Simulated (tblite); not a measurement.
# GFN1-xTB run of CH2Cl2OSi (SMILES O=C[SiH](Cl)Cl)

Aim: the vertical ionisation energy of CH2Cl2OSi at GFN1-xTB, from 2 runs. 

Program for the calculation: tblite 0.8.0.

28 further runs of the same task are left out: 28 set aside as unsound or not needed.

### 1 Starting point

CH2Cl2OSi: 7 atoms, total charge 0, spin state singlet. As SMILES, `O=C[SiH](Cl)Cl`. The shape is that of a GFN2-xTB optimisation. This is one conformer, not always the lowest.

Bond lengths: O1–C2 1.202 Å, C2–Si3 1.941 Å, Si3–Cl4 2.003 Å, Si3–Cl5 2.003 Å, C2–H6 1.110 Å, Si3–H7 1.455 Å. Angles: O1–C2–Si3 122.7°, C2–Si3–Cl4 108.0°, C2–Si3–Cl5 108.0°, Cl4–Si3–Cl5 111.0°, O1–C2–H6 119.4°, Si3–C2–H6 117.9°, C2–Si3–H7 108.4°, Cl4–Si3–H7 110.7°, Cl5–Si3–H7 110.6°.

### 2 Energy and gradient at GFN1-xTB

run.py

```python
import json
import numpy as np
from tblite.interface import Calculator

symbols = ["O", "C", "Si", "Cl", "Cl", "H", "H"]
numbers = np.array([8, 6, 14, 17, 17, 1, 1])
positions = np.array([  # bohr
    [-3.272779, 0.878912, 1.905033],
    [-1.033208, 0.502044, 1.926821],
    [0.865287, -0.330797, -1.098139],
    [-0.533186, -3.556030, -2.503490],
    [0.450851, 2.513355, -3.561113],
    [0.013606, 0.629033, 3.739125],
    [3.509410, -0.636479, -0.408238],
])

calc = Calculator("GFN1-xTB", numbers, positions, charge=0, uhf=0)
calc.set("verbosity", 0)
calc.set("accuracy", 0.1)
calc.add("spin-polarization", 1.0)
res = calc.singlepoint()

print(f"total energy: {res.get('energy') * 2625.4996:.8f} kJ/mol")
eps = np.atleast_2d(res.get("orbital-energies")) * 27.211386
occ = np.atleast_2d(res.get("orbital-occupations"))
filled = occ.sum(axis=0) if eps.shape[0] == 1 else occ[0]
homo = np.nonzero(filled > 0.5)[0].max()
print("  MO   occupation   energy/eV")
for i in range(max(0, homo - 4), min(eps.shape[1], homo + 5)):
    print(f"{i + 1:4d} {filled[i]:10.4f} {eps[0, i]:12.4f}")
mu = res.get("dipole") * 2.541746
print(f"Dipole moment: {np.linalg.norm(mu):.4f} D, components " + " ".join(f"{c:.4f}" for c in mu))
q = res.get("charges")
g = res.get("gradient")
print("atom     charge      dE/dx        dE/dy        dE/dz   (Eh/bohr)")
for i, s in enumerate(symbols):
    print(f"{s:<2}{i + 1:<3} {q[i]:9.4f} {g[i, 0]:12.7f} {g[i, 1]:12.7f} {g[i, 2]:12.7f}")
print(f"gradient norm {np.linalg.norm(g):.6f} Eh/bohr")
out = {k: np.asarray(res.get(k)).tolist() for k in ("energy", "gradient", "charges", "dipole", "orbital-energies", "orbital-occupations")}
out.update(symbols=symbols, positions=(positions * 0.529177210903).tolist())
json.dump(out, open("results.json", "w"))
```

Launch:

```sh
$ python run.py
```

The program printed:

```text
total energy: -48183.42475908 kJ/mol
  MO   occupation   energy/eV
  11     1.0000     -13.6550
  12     1.0000     -13.4973
  13     1.0000     -13.0604
  14     1.0000     -13.0485
  15     1.0000     -11.0397
  16     0.0000      -8.2791
  17     0.0000      -4.8899
  18     0.0000      -4.1727
  19     0.0000      -3.9461
Dipole moment: 3.7889 D, components 3.7221 -0.5512 0.4455
atom     charge      dE/dx        dE/dy        dE/dz   (Eh/bohr)
O 1     -0.4613    0.0240244   -0.0038623    0.0012503
C 2      0.3174   -0.0255139    0.0047831    0.0028327
Si3      0.3151    0.0023896    0.0002185    0.0035720
Cl4     -0.0527   -0.0008899    0.0018214   -0.0002862
Cl5     -0.0524   -0.0013475   -0.0015408    0.0003919
H 6     -0.0040    0.0005961   -0.0017043   -0.0096600
H 7     -0.0621    0.0007410    0.0002844    0.0018993
gradient norm 0.037462 Eh/bohr
```

It took 0.37 s on 1 thread of Intel Xeon at 2.50GHz (Skylake/Cascade Lake), shared host.

### 3 The doublet cation

job.py

```python
# GFN1-xTB energy and gradient with ASE
import json
import numpy as np
from ase import Atom, Atoms
from tblite.ase import TBLite
from ase.units import kJ, mol as mol_
from ase.units import Debye

atoms = Atoms([
    Atom("O", (-1.731880, 0.465100, 1.008100)),
    Atom("C", (-0.546750, 0.265670, 1.019630)),
    Atom("Si", (0.457890, -0.175050, -0.581110)),
    Atom("Cl", (-0.282150, -1.881770, -1.324790)),
    Atom("Cl", (0.238580, 1.330010, -1.884460)),
    Atom("H", (0.007200, 0.332870, 1.978660)),
    Atom("H", (1.857100, -0.336810, -0.216030)),
])
start = atoms.get_positions()

atoms.calc = TBLite(
    method="GFN1-xTB",
    charge=1,
    multiplicity=2,
    accuracy=0.1,
    spin_polarization=1.0,
)
print(f"Potential energy: {atoms.get_potential_energy() / (kJ / mol_):.6f} kJ/mol")
print(f"Dipole: {np.linalg.norm(atoms.get_dipole_moment()) / Debye:.4f} D")
print("Charges:", np.round(atoms.get_charges(), 4))
print("Forces (eV/angstrom):")
for a, F in zip(atoms, atoms.get_forces()):
    print(f"{a.symbol:<2} {F[0]:11.6f} {F[1]:11.6f} {F[2]:11.6f}")
json.dump(dict(energy=atoms.get_potential_energy(), forces=atoms.get_forces().tolist(), dipole=atoms.get_dipole_moment().tolist(), charges=atoms.get_charges().tolist(),
               symbols=atoms.get_chemical_symbols(), start=start.tolist(), final=atoms.positions.tolist()), open("results.json", "w"))
```

Launch:

```sh
$ python job.py
```

The program printed:

```text
------------------------------------------------------------
  cycle        total energy    energy error   density error
------------------------------------------------------------
      1     -17.62436679653  -1.7726382E+01   3.9151028E-01
      2     -17.80819135623  -1.8382456E-01   2.2598398E-01
      3     -17.82663881760  -1.8447461E-02   1.2087200E-01
      4     -17.82390875930   2.7300583E-03   4.3769273E-02
      5     -17.83026513477  -6.3563755E-03   1.2197146E-02
      6     -17.83050729666  -2.4216189E-04   4.2992186E-03
      7     -17.83051192350  -4.6268387E-06   2.6280025E-03
      8     -17.83053602539  -2.4101892E-05   9.6627678E-04
      9     -17.83053679911  -7.7372360E-07   4.3775450E-04
     10     -17.83053718655  -3.8744109E-07   2.8979879E-04
     11     -17.83053736953  -1.8297159E-07   7.1513001E-05
     12     -17.83053738280  -1.3269641E-08   2.3875663E-05
     13     -17.83053738418  -1.3853949E-09   2.3825970E-06
     14     -17.83053738419  -1.3312018E-11   8.4109898E-07
------------------------------------------------------------

 total:                                   0.027 sec
Potential energy: -46814.069461 kJ/mol
Dipole: 2.5826 D
Charges: [-0.2673  0.4172  0.4149  0.1333  0.1331  0.1601  0.0087]
Forces (eV/angstrom):
O     2.489525   -0.477333   -0.322560
C    -3.277298    0.773177    1.293304
Si    0.501821   -0.495279   -2.381951
Cl    0.129191    0.376520    0.573905
Cl    0.035794   -0.182055    0.664866
H     0.274597   -0.059613   -0.073836
H    -0.153631    0.064582    0.246272
```

It took 0.45 s on 1 thread of Intel Xeon at 2.50GHz (Skylake/Cascade Lake), shared host.

### 4 Outcome

Level: GFN1-xTB.

| quantity | value |
| --- | --- |
| singlet CH2Cl2OSi: total energy | -18.35210 Eh |
| singlet CH2Cl2OSi: dipole moment | 3.79 D |
| singlet CH2Cl2OSi: HOMO energy | -11.04 eV |
| singlet CH2Cl2OSi: LUMO energy | -8.28 eV |
| singlet CH2Cl2OSi: HOMO–LUMO gap | 2.76 eV |
| singlet CH2Cl2OSi: largest force on an atom | 1.343 eV/Å |
| doublet cation: total energy | -17.83054 Eh |
| doublet cation: largest force on an atom | 3.607 eV/Å |
| vertical ionisation energy (to the doublet cation) | 14.192 eV |

**Reading.** Removing an electron at fixed nuclei costs 14.19 eV (327 kcal/mol). The largest force (singlet CH2Cl2OSi) is 1.34 eV/Å: the shape isn't a stationary point for this species at this level. xTB total energies overstate such differences by several eV unless an empirical shift is taken off; none is applied here. Mulliken charges (doublet cation) run from -0.27 on O1 to +0.42 on C2.
